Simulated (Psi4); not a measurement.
# C2H3BFN (SMILES FB1C=NC1): HF/STO-3G, part 2 of 2

Psi4 1.11.

## (3) The triplet, same level

Input file calc.py:

```python
import psi4

psi4.set_memory('2200 MB')
psi4.set_num_threads(1)
psi4.set_output_file('output.dat', False)

m = psi4.geometry("""
0 3
F      0.40288961    -1.90352113     3.62525060
B     -0.04554240    -0.57598852     1.58018899
C      0.60282263     2.13255593     0.65346729
N      0.57428777     1.37685445    -1.66522666
C     -0.57013037    -1.21055856    -1.28936013
H      1.24060520     4.00792014     1.19789739
H      0.48584859    -2.70741062    -2.24159313
H     -2.51635931    -1.22775506    -1.96588209
units bohr
symmetry c1
""")

psi4.set_options(dict(reference='uhf', puream=True, e_convergence=1e-09, d_convergence=1e-08, scf_type='pk', maxiter=100))

energy_value, wavefunction = psi4.energy('hf/STO-3G', return_wfn=True)
psi4.oeprop(wavefunction, 'WIBERG_LOWDIN_INDICES', 'MAYER_INDICES', 'MULLIKEN_CHARGES', title='HF')
print(f'hf/STO-3G energy: {energy_value:.10f} Eh')
for k, v in sorted(psi4.core.scalar_variables().items()):
    print(f'{k:45s} {v:18.10f}')
```

Command:

```bash
$ python calc.py
```

output.dat:

```text
Psi4 1.11 release

   => Loading Basis Set <=

    Name: STO-3G
    Role: ORBITAL
    Keyword: BASIS

         ---------------------------------------------------------
                                   SCF
                              UHF Reference
                        1 Threads,   2098 MiB Core
         ---------------------------------------------------------

  ==> Geometry <==

    Molecular point group: c1
    Full point group: C1

    Geometry (in Bohr), charge = 0, multiplicity = 3:

       Center              X                  Y                   Z               Mass
    ------------   -----------------  -----------------  -----------------  -----------------
         F            0.194667770930    -1.733355229789     2.889146314215    18.998403162730
         B           -0.253764239070    -0.405822619789     0.844084704215    11.009305360000
         C            0.394600790930     2.302721830211    -0.082636995785    12.000000000000
         N            0.366065930930     1.547020350211    -2.401330945785    14.003074004430
         C           -0.778352209070    -1.040392659789    -2.025464415785    12.000000000000
         H            1.032383360930     4.178086040211     0.461793104215     1.007825032230
         H            0.277626750930    -2.537244719789    -2.977697415785     1.007825032230
         H           -2.724581149070    -1.057589159789    -2.701986375785     1.007825032230

  Running in c1 symmetry.

  Rotational constants: A =      0.41573  B =      0.15326  C =      0.11599 [cm^-1]
  Rotational constants: A =  12463.16156  B =   4594.74998  C =   3477.17968 [MHz]
  Nuclear repulsion =  145.302480544955358

  Charge       = 0
  Multiplicity = 3
  Electrons    = 36
  Nalpha       = 19
  Nbeta        = 17

  ==> Algorithm <==

  SCF Algorithm Type is PK.
  DIIS enabled.
  MOM disabled.
  Fractional occupation disabled.
  Guess Type is SAD.
  Energy threshold   = 1.00e-09
  Density threshold  = 1.00e-08
  Integral threshold = 1.00e-12

  ==> Primary Basis <==

  Basis Set: STO-3G
    Blend: STO-3G
    Number of shells: 18
    Number of basis functions: 28
    Number of Cartesian functions: 28
    Spherical Harmonics?: true
    Max angular momentum: 1

  ==> Integral Setup <==

  Using in-core PK algorithm.
   Calculation information:
      Number of atoms:                   8
      Number of AO shells:              18
      Number of primitives:             54
      Number of atomic orbitals:        28
      Number of basis functions:        28

      Integral cutoff                 1.00e-12
      Number of threads:                 1

  Performing in-core PK
  Using 165242 doubles for integral storage.
  We computed 13841 shell quartets total.
  Whereas there are 14706 unique shell quartets.

  ==> DiskJK: Disk-Based J/K Matrices <==

    J tasked:                  Yes
    K tasked:                  Yes
    wK tasked:                  No
    Memory [MiB]:             1573
    Schwarz Cutoff:          1E-12

  Minimum eigenvalue in the overlap matrix is 1.7709981494E-01.
  Reciprocal condition number of the overlap matrix is 6.9021501199E-02.
    Using symmetric orthogonalization.

  ==> Pre-Iterations <==

  SCF Guess: Superposition of Atomic Densities via on-the-fly atomic UHF (no occupation information).

   -------------------------
    Irrep   Nso     Nmo
   -------------------------
     A         28      28
   -------------------------
    Total      28      28
   -------------------------

  ==> Iterations <==

                        Total Energy        Delta E     RMS |[F,P]|

   @UHF iter SAD:  -249.64556752652268   -2.49646e+02   0.00000e+00
   @UHF iter   1:  -252.51168359479843   -2.86612e+00   1.06652e-02 ADIIS/DIIS
   @UHF iter   2:  -252.58466296601401   -7.29794e-02   4.62887e-03 ADIIS/DIIS
   @UHF iter   3:  -252.59783653478860   -1.31736e-02   1.54485e-03 ADIIS/DIIS
   @UHF iter   4:  -252.60268740395392   -4.85087e-03   7.42653e-04 ADIIS/DIIS
   @UHF iter   5:  -252.60392974816995   -1.24234e-03   4.04413e-04 ADIIS/DIIS
   @UHF iter   6:  -252.60445121273392   -5.21465e-04   2.47725e-04 ADIIS/DIIS
   @UHF iter   7:  -252.60470285494418   -2.51642e-04   1.47367e-04 ADIIS/DIIS
   @UHF iter   8:  -252.60480657999915   -1.03725e-04   7.02770e-05 DIIS
   @UHF iter   9:  -252.60482875032835   -2.21703e-05   3.88538e-05 DIIS
   @UHF iter  10:  -252.60483592652807   -7.17620e-06   2.83001e-05 DIIS
   @UHF iter  11:  -252.60484150414447   -5.57762e-06   2.11096e-05 DIIS
   @UHF iter  12:  -252.60484661591590   -5.11177e-06   1.50469e-05 DIIS
   @UHF iter  13:  -252.60484992325524   -3.30734e-06   8.87166e-06 DIIS
   @UHF iter  14:  -252.60485097955353   -1.05630e-06   3.95506e-06 DIIS
   @UHF iter  15:  -252.60485111491241   -1.35359e-07   1.41062e-06 DIIS
   @UHF iter  16:  -252.60485112340209   -8.48968e-09   4.29919e-07 DIIS
   @UHF iter  17:  -252.60485112383236   -4.30276e-10   1.82554e-07 DIIS
   @UHF iter  18:  -252.60485112390168   -6.93205e-11   7.82184e-08 DIIS
   @UHF iter  19:  -252.60485112391666   -1.49782e-11   2.47942e-08 DIIS
   @UHF iter  20:  -252.60485112391788   -1.22213e-12   1.15455e-08 DIIS
   @UHF iter  21:  -252.60485112391819   -3.12639e-13   4.50318e-09 DIIS
  Energy and wave function converged.

  ==> Post-Iterations <==

   @Spin Contamination Metric:   6.127454113E-03
   @S^2 Expected:                2.000000000E+00
   @S^2 Observed:                2.006127454E+00
   @S   Expected:                1.000000000E+00
   @S   Observed:                1.000000000E+00

    Orbital Energies [Eh]
    ---------------------

    Alpha Occupied:

       1A    -25.970143     2A    -15.379795     3A    -11.064568
       4A    -10.983375     5A     -7.451620     6A     -1.518443
       7A     -1.238614     8A     -0.892530     9A     -0.791386
      10A     -0.660433    11A     -0.618296    12A     -0.606417
      13A     -0.569121    14A     -0.524872    15A     -0.510718
      16A     -0.460596    17A     -0.412920    18A     -0.376111
      19A     -0.187172

    Alpha Virtual:

      20A      0.302138    21A      0.515555    22A      0.624047
      23A      0.637380    24A      0.689296    25A      0.728618
      26A      0.766075    27A      0.835742    28A      1.134956

    Beta Occupied:

       1A    -25.968472     2A    -15.344719     3A    -11.063632
       4A    -10.967856     5A     -7.446098     6A     -1.510516
       7A     -1.141456     8A     -0.867362     9A     -0.667267
      10A     -0.631323    11A     -0.575134    12A     -0.557318
      13A     -0.547732    14A     -0.502164    15A     -0.471470
      16A     -0.363160    17A     -0.309640

    Beta Virtual:

      18A      0.171198    19A      0.291292    20A      0.424269
      21A      0.568588    22A      0.649710    23A      0.669445
      24A      0.698535    25A      0.738062    26A      0.787539
      27A      0.904800    28A      1.175067

    Final Occupation by Irrep:
              A
    DOCC [    17 ]
    SOCC [     2 ]
    NA   [    19 ]
    NB   [    17 ]

  @UHF Final Energy:  -252.60485112391819

   => Energetics <=

    Nuclear Repulsion Energy =            145.3024805449553583
    One-Electron Energy =                -636.6622158797119937
    Two-Electron Energy =                 238.7548842108384406
    Total Energy =                       -252.6048511239181948

  UHF NO Occupations:
  HONO-2 :   17  A 1.9988528
  HONO-1 :   18  A 1.0000000
  HONO-0 :   19  A 1.0000000
  LUNO+0 :   20  A 0.0011472
  LUNO+1 :   21  A 0.0007627
  LUNO+2 :   22  A 0.0006115
  LUNO+3 :   23  A 0.0003348

Computation Completed

Properties will be evaluated at   0.000000,   0.000000,   0.000000 [a0]

Properties computed using the SCF density matrix

 Multipole Moments:

 ------------------------------------------------------------------------------------
     Multipole            Electronic (a.u.)      Nuclear  (a.u.)        Total (a.u.)
 ------------------------------------------------------------------------------------

 L = 1.  Multiply by 2.5417464519 to convert [e a0] to [Debye]
 Dipole X            :          0.3788594           -0.6714293           -0.2925699
 Dipole Y            :         -1.4864710            1.3570595           -0.1294115
 Dipole Z            :          4.2152976           -4.4530754           -0.2377779
 Magnitude           :                                                    0.3986011

 ------------------------------------------------------------------------------------

	total time  =          1 seconds =       0.02 minutes

Properties will be evaluated at   0.000000,   0.000000,   0.000000 [a0]

Properties computed using the HF density matrix

  Mulliken Charges: (a.u.)
   Center  Symbol    Alpha    Beta     Spin     Total
       1     F     4.61323  4.57154  0.04169 -0.18476
       2     B     2.36750  2.20981  0.15769  0.42269
       3     C     3.37327  2.77366  0.59961 -0.14693
       4     N     4.19339  2.95620  1.23719 -0.14960
       5     C     3.07813  3.05203  0.02609 -0.13016
       6     H     0.45320  0.49502 -0.04182  0.05177
       7     H     0.46102  0.47190 -0.01088  0.06708
       8     H     0.46025  0.46983 -0.00958  0.06991

   Total alpha = 19.00000, Total beta = 17.00000, Total charge = -0.00000

  Mayer Bond Indices:

  Total Bond Index:
  Irrep: 1 Size: 8 x 8

                 1                   2                   3                   4                   5

    1     0.00000000000000     1.17618628169419     0.05437187382599     0.01927600454200     0.03071853420655
    2     1.17618628169419     0.00000000000000     1.13484821138800     0.11504781242568     0.90844787455821
    3     0.05437187382599     1.13484821138800     0.00000000000000     1.37955140008414     0.03292285455799
    4     0.01927600454200     0.11504781242568     1.37955140008414     0.00000000000000     0.93208113306388
    5     0.03071853420655     0.90844787455821     0.03292285455799     0.93208113306388     0.00000000000000
    6     0.00067792082430     0.00639175675198     0.96670488437745     0.00820265320195     0.01176021926479
    7     0.00105372375929     0.00472734367608     0.01011180829608     0.00827976559706     0.96787136953103
    8     0.00186113915953     0.00640566793857     0.01016225978063     0.00719455632859     0.96708759814198

                 6                   7                   8

    1     0.00067792082430     0.00105372375929     0.00186113915953
    2     0.00639175675198     0.00472734367608     0.00640566793857
    3     0.96670488437745     0.01011180829608     0.01016225978063
    4     0.00820265320195     0.00827976559706     0.00719455632859
    5     0.01176021926479     0.96787136953103     0.96708759814198
    6     0.00000000000000     0.00143087633906     0.00040258525459
    7     0.00143087633906     0.00000000000000     0.00190669597515
    8     0.00040258525459     0.00190669597515     0.00000000000000

  Alpha Contribution:
  Irrep: 1 Size: 8 x 8

                 1                   2                   3                   4                   5

    1     0.00000000000000     0.54814258364970     0.04165217739176     0.00539174413866     0.01630583463639
    2     0.54814258364970     0.00000000000000     0.69551550945680     0.02851799215387     0.46650126509469
    3     0.04165217739176     0.69551550945680     0.00000000000000     0.47721888822734     0.00816905607544
    4     0.00539174413866     0.02851799215387     0.47721888822734     0.00000000000000     0.46599874110318
    5     0.01630583463639     0.46650126509469     0.00816905607544     0.46599874110318     0.00000000000000
    6     0.00037508528137     0.00514783993071     0.47853773057352     0.00326016209960     0.00727211954564
    7     0.00062988845504     0.00286100966599     0.00431778629547     0.00336168751472     0.48407985931498
    8     0.00117713319341     0.00448014647748     0.00328379602383     0.00355850373819     0.48331570140754

                 6                   7                   8

    1     0.00037508528137     0.00062988845504     0.00117713319341
    2     0.00514783993071     0.00286100966599     0.00448014647748
    3     0.47853773057352     0.00431778629547     0.00328379602383
    4     0.00326016209960     0.00336168751472     0.00355850373819
    5     0.00727211954564     0.48407985931498     0.48331570140754
    6     0.00000000000000     0.00085655283557     0.00017091567712
    7     0.00085655283557     0.00000000000000     0.00085425692425
    8     0.00017091567712     0.00085425692425     0.00000000000000

  Beta Contribution:
  Irrep: 1 Size: 8 x 8

                 1                   2                   3                   4                   5

    1     0.00000000000000     0.62804369804449     0.01271969643423     0.01388426040334     0.01441269957017
    2     0.62804369804449     0.00000000000000     0.43933270193121     0.08652982027181     0.44194660946352
    3     0.01271969643423     0.43933270193121     0.00000000000000     0.90233251185680     0.02475379848255
    4     0.01388426040334     0.08652982027181     0.90233251185680     0.00000000000000     0.46608239196070
    5     0.01441269957017     0.44194660946352     0.02475379848255     0.46608239196070     0.00000000000000
    6     0.00030283554293     0.00124391682127     0.48816715380393     0.00494249110235     0.00448809971914
    7     0.00042383530425     0.00186633401009     0.00579402200061     0.00491807808234     0.48379151021605
    8     0.00068400596612     0.00192552146109     0.00687846375680     0.00363605259040     0.48377189673444

                 6                   7                   8

    1     0.00030283554293     0.00042383530425     0.00068400596612
    2     0.00124391682127     0.00186633401009     0.00192552146109
    3     0.48816715380393     0.00579402200061     0.00687846375680
    4     0.00494249110235     0.00491807808234     0.00363605259040
    5     0.00448809971914     0.48379151021605     0.48377189673444
    6     0.00000000000000     0.00057432350349     0.00023166957747
    7     0.00057432350349     0.00000000000000     0.00105243905090
    8     0.00023166957747     0.00105243905090     0.00000000000000

  Atomic Valences:

 #  #
 Irrep: 1
      1:    1.284145478011848
      2:    3.352054948432706
      3:    3.588673292310280
      4:    2.469633325243293
      5:    3.850889583324433
      6:    0.995570896014111
      7:    0.995381583173762
      8:    0.995020502579037

  Wiberg Bond Indices using Orthogonal Lowdin Orbitals:

  Total Bond Index:
  Irrep: 1 Size: 8 x 8

                 1                   2                   3                   4                   5

    1     0.00000000000000     1.26380197015707     0.05948628167995     0.02209166012410     0.03448639475502
    2     1.26380197015707     0.00000000000000     1.16284990225329     0.12242901421816     0.93834641339230
    3     0.05948628167995     1.16284990225329     0.00000000000000     1.43471809840828     0.01873830402674
    4     0.02209166012410     0.12242901421816     1.43471809840828     0.00000000000000     0.96667475457449
    5     0.03448639475502     0.93834641339230     0.01873830402674     0.96667475457449     0.00000000000000
    6     0.00046356572104     0.00270289649071     0.97685366724704     0.00513816787257     0.01221234996268
    7     0.00122568677711     0.00442096113454     0.01067245092656     0.00553614320721     0.97580311130929
    8     0.00196063943800     0.00638049078531     0.01042019241920     0.00483529228241     0.97462640898537

                 6                   7                   8

    1     0.00046356572104     0.00122568677711     0.00196063943800
    2     0.00270289649071     0.00442096113454     0.00638049078531
    3     0.97685366724704     0.01067245092656     0.01042019241920
    4     0.00513816787257     0.00553614320721     0.00483529228241
    5     0.01221234996268     0.97580311130929     0.97462640898537
    6     0.00000000000000     0.00096258960315     0.00022328036270
    7     0.00096258960315     0.00000000000000     0.00012458164486
    8     0.00022328036270     0.00012458164486     0.00000000000000

  Alpha Contribution:
  Irrep: 1 Size: 8 x 8

                 1                   2                   3                   4                   5

    1     0.00000000000000     0.59235653605627     0.04505471892862     0.00645685859778     0.01802699249116
    2     0.59235653605627     0.00000000000000     0.71481607138650     0.03043108754496     0.48032418307492
    3     0.04505471892862     0.71481607138650     0.00000000000000     0.49537845321821     0.00466151858506
    4     0.00645685859778     0.03043108754496     0.49537845321821     0.00000000000000     0.47793627294085
    5     0.01802699249116     0.48032418307492     0.00466151858506     0.47793627294085     0.00000000000000
    6     0.00024400060032     0.00162436779901     0.48692500105658     0.00180734119246     0.00729406303051
    7     0.00072428378766     0.00280415330343     0.00462167690651     0.00202713539305     0.48820766514224
    8     0.00123263699089     0.00417731057640     0.00358915750878     0.00242840147551     0.48738940165913

                 6                   7                   8

    1     0.00024400060032     0.00072428378766     0.00123263699089
    2     0.00162436779901     0.00280415330343     0.00417731057640
    3     0.48692500105658     0.00462167690651     0.00358915750878
    4     0.00180734119246     0.00202713539305     0.00242840147551
    5     0.00729406303051     0.48820766514224     0.48738940165913
    6     0.00000000000000     0.00058386936345     0.00008434046776
    7     0.00058386936345     0.00000000000000     0.00009431983798
    8     0.00008434046776     0.00009431983798     0.00000000000000

  Beta Contribution:
  Irrep: 1 Size: 8 x 8

                 1                   2                   3                   4                   5

    1     0.00000000000000     0.67144543410080     0.01443156275133     0.01563480152632     0.01645940226387
    2     0.67144543410080     0.00000000000000     0.44803383086679     0.09199792667320     0.45802223031738
    3     0.01443156275133     0.44803383086679     0.00000000000000     0.93933964519006     0.01407678544168
    4     0.01563480152632     0.09199792667320     0.93933964519006     0.00000000000000     0.48873848163364
    5     0.01645940226387     0.45802223031738     0.01407678544168     0.48873848163364     0.00000000000000
    6     0.00021956512072     0.00107852869170     0.48992866619047     0.00333082668012     0.00491828693217
    7     0.00050140298945     0.00161680783111     0.00605077402004     0.00350900781415     0.48759544616705
    8     0.00072800244711     0.00220318020891     0.00683103491042     0.00240689080690     0.48723700732624

                 6                   7                   8

    1     0.00021956512072     0.00050140298945     0.00072800244711
    2     0.00107852869170     0.00161680783111     0.00220318020891
    3     0.48992866619047     0.00605077402004     0.00683103491042
    4     0.00333082668012     0.00350900781415     0.00240689080690
    5     0.00491828693217     0.48759544616705     0.48723700732624
    6     0.00000000000000     0.00037872023969     0.00013893989494
    7     0.00037872023969     0.00000000000000     0.00003026180688
    8     0.00013893989494     0.00003026180688     0.00000000000000

  Atomic Valences:

 #  #
 Irrep: 1
      1:    1.383516198652297
      2:    3.500931648431391
      3:    3.673738896961058
      4:    2.561423130687229
      5:    3.920887737005888
      6:    0.998556517259891
      7:    0.998745524602705
      8:    0.998570885917849
```

The script printed:

```text
hf/STO-3G energy: -252.6048511239 Eh
CURRENT ENERGY                                   -252.6048511239
CURRENT REFERENCE ENERGY                         -252.6048511239
DD SOLVATION ENERGY                                 0.0000000000
HF KINETIC ENERGY                                 250.7811835093
HF POTENTIAL ENERGY                              -503.3860346332
HF TOTAL ENERGY                                  -252.6048511239
HF VIRIAL RATIO                                     2.0072719476
NUCLEAR REPULSION ENERGY                          145.3024805450
ONE-ELECTRON ENERGY                              -636.6622158797
PCM POLARIZATION ENERGY                             0.0000000000
PE ENERGY                                           0.0000000000
SCF ITERATION ENERGY                             -252.6048511239
SCF ITERATIONS                                     21.0000000000
SCF TOTAL ENERGY                                 -252.6048511239
TWO-ELECTRON ENERGY                               238.7548842108
```

Run time: 2.4 s. Hardware: 1 thread of Intel Xeon Platinum 8259CL at 2.50GHz (Skylake/Cascade Lake), shared host; peak memory 0.18 GiB.

## (4) Results

What follows sums up all 2 parts.

At HF/STO-3G:

| quantity | value |
| --- | --- |
| singlet: total energy | -252.69988 Eh |
| singlet: dipole moment | 1.33 D |
| singlet: HOMO energy | -8.67 eV |
| singlet: LUMO energy | 6.21 eV |
| singlet: HOMO–LUMO gap | 14.88 eV |
| triplet: total energy | -252.60485 Eh |
| triplet: dipole moment | 1.01 D |
| triplet: HOMO energy (highest over α and β) | -5.09 eV |
| triplet: LUMO energy (lowest over α and β) | 4.66 eV |
| triplet: ⟨S²⟩ | 2.006 |
| vertical energy of the triplet above the singlet | 2.586 eV |

What this shows: At this shape the triplet lies 2.59 eV (60 kcal/mol) above the singlet. In a minimal basis such a difference can be off by several eV, whatever the method.
